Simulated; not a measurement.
**A two-dimensional sheet of AlP of the honeycomb type: a line through a two-coordinate scan**

Computed with an electronic-structure code (DFT PBE+D3(BJ), scalar-relativistic, plane waves, PAW, unless a step's input says otherwise).

## Step 1: The system as given

It takes space group P-6m2 (No. 187, hexagonal). Conventional cell: a = 3.934 Å, b = 3.934 Å, c = 28.000 Å, α = 90.00°, β = 90.00°, γ = 120.00°. Around Al (site symmetry -6m2) lie 3 P at 2.27 Å. Around P (site symmetry -6m2) lie 3 Al at 2.27 Å.

Coordinates:

```cif
data_structure
_symmetry_space_group_name_H-M 'P 1'
_symmetry_Int_Tables_number 1
_cell_length_a 3.9340
_cell_length_b 3.9340
_cell_length_c 28.0000
_cell_angle_alpha 90.000
_cell_angle_beta 90.000
_cell_angle_gamma 120.000
_cell_volume 375.28
loop_
_atom_site_label
_atom_site_type_symbol
_atom_site_fract_x
_atom_site_fract_y
_atom_site_fract_z
_atom_site_occupancy
Al1 Al 0.33333 0.66667 0.50000 1
P1 P 0.66667 0.33333 0.50000 1
```


## Step 2: The scan

Atoms count from 1 in the order of the input.

The lattice constant and the buckling of a sheet are varied, nothing relaxed.

- lattice constant a of the sheet (both vectors scaled alike): 8 values from 3.681 to 4.123 Å
- buckling: height of Al1 above P2: 8 values from 0.000 to 1.000 Å

Nothing else is relaxed. Points are written as (first, second).

## Step 3: The run at (3.934 Å, 0.000 Å)

Along c the cell is not periodic, so the sheet has no images above or below.

Contents of input.yaml:

```yaml
crystal:
  lattice:
    - [3.934, 0.0, 0.0]
    - [-1.967, 3.4069439385, 0.0]
    - [0.0, 0.0, 28.0]
  atoms:
    - { symbol: Al, position: [0.3333333333, 0.6666666667, 0.5] }
    - { symbol: P, position: [0.6666666667, 0.3333333333, 0.5] }
  periodic: [true, true, false]
basis:
  ecutwfc: 420
kpoints:
  mp_grid: { grid: [9, 9, 1] }
hamiltonian:
  xc: pbe
  dispersion: d3bj
scf:
  occupations: { method: gaussian, width: 0.02 }
output:
  forces: true
  stress: true
  eigenvalues: true
```

Launch:

```bash
$ dft run input.yaml --threads 1 --pin off --max-ram 3072MiB --backend cpu --events-out ev --progress --plain --runs-dir out
```

Q: Estimate wall time and peak memory on 1 thread of Intel Xeon 6975P-C (Granite Rapids), shared host.

About 3.9 s, with a peak of 0.48 GiB.
